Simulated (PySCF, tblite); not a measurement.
**C₄H₅N₂SeSi radical: geometry, infrared bands and EPR parameters**

Aim: predict the infrared bands and EPR parameters of C₄H₅N₂SeSi radical (`[c]1n[se]nc1[SiH]1CC1`).

The runs use tblite 0.8.0 and PySCF 2.14.0, with density-fitted response routines of our own; the level of theory stands in each step. All values are computed, except where a source is named. Atoms are numbered from 0 throughout.

### Step 1. The starting structure

13 atoms, charge 0, multiplicity 2; geometry from: force field or distance geometry start.

Bonds of the start (Å): C0–N1 1.28, N1–Se2 1.63, Se2–N3 1.99, N3–C4 1.33, C4–Si5 1.87, Si5–C6 1.86, C6–C7 1.52, C4–C0 1.36, C7–Si5 1.84, Si5–H8 1.46, C6–H9 1.11, C6–H10 1.11, C7–H11 1.11, C7–H12 1.12.

### Step 2. Geometry optimisation with GFN2-xTB

Job settings and geometry (Å):

```
{"job": {"kind": "relax", "xc": "GFN2-xTB", "basis": "xTB"}, "charge": 0, "multiplicity": 2}
C      1.995400    -0.960500    -0.209400
N      3.160200    -1.092300     0.297500
Se     3.688700     0.243400     1.074300
N      1.993700     1.161000     0.596300
C      1.331700     0.217700    -0.065500
Si    -0.368100     0.523400    -0.777700
C     -1.560800    -0.790000    -0.235700
C     -1.800900     0.581000     0.382200
H     -0.485900     1.106500    -2.108700
H     -1.223700    -1.532000     0.512200
H     -2.278800    -1.102000    -1.024200
H     -1.675400     0.635900     1.485000
H     -2.780400     1.008500     0.055800
```

Command:

```
$ OMP_NUM_THREADS=1 python probes_run.py task.json out
```

This one command runs all jobs of the session in turn.

**Question.** This job is followed by: GFN2-xTB harmonic vibrations, gas phase; UKS B3LYP, def2-TZVP-core on Se, pcH-1 on C H N Si, non-relativistic, mean-field spin-orbit, GIAO. Predict these results of the whole session: strongest single infrared mode (GFN2-xTB); zero-point energy (GFN2-xTB); g(iso) (B3LYP); ⟨S²⟩; largest a(iso) (averaged by class); potential on the surface of density 0.002 e/bohr³, 1st and 99th percentile.

The runs gave:

| quantity | value |
| --- | --- |
| strongest single infrared mode (GFN2-xTB) | 2380 cm⁻¹, 229 km/mol |
| zero-point energy (GFN2-xTB) | 50.1 kcal/mol |
| g(iso) (B3LYP) | 1.99048 |
| ⟨S²⟩ | 0.758 (exact 0.75) |
| largest a(iso) (averaged by class) | 13C on C0, 464.3 MHz |
| potential on the surface of density 0.002 e/bohr³, 1st and 99th percentile | -1.17 V and 1.25 V |

**Reading.** Relaxing lowered the energy by 0.892 eV in 117 steps; the close pair that moved most is N1–Se2, from 1.633 to 1.856 Å. All 33 modes are real, so the xTB geometry is a minimum. The strongest single mode, at 2380 cm⁻¹, moves mainly H8. GFN2-xTB is a fitted tight-binding method: band positions and strengths are rough. Its intensities can rank the bands wrongly. Most of the unpaired spin sits on C0 (0.77 e). The isotropic g lies 11.8 ppt below the free-electron value. The hyperfine terms hold no scalar relativity, which the heavier nuclei need. These values are for one conformer; the search (at its own cheap level) found 2 more, at 0.01, 0.92 kcal/mol (those within 0.05 may be mirror or relabelled copies), and measured spectra average over such forms.

Wall-clock times with 13 atoms in the input: PySCF, 3.6 min, on one thread of Arm Neoverse V2. The hosts were shared with other jobs.
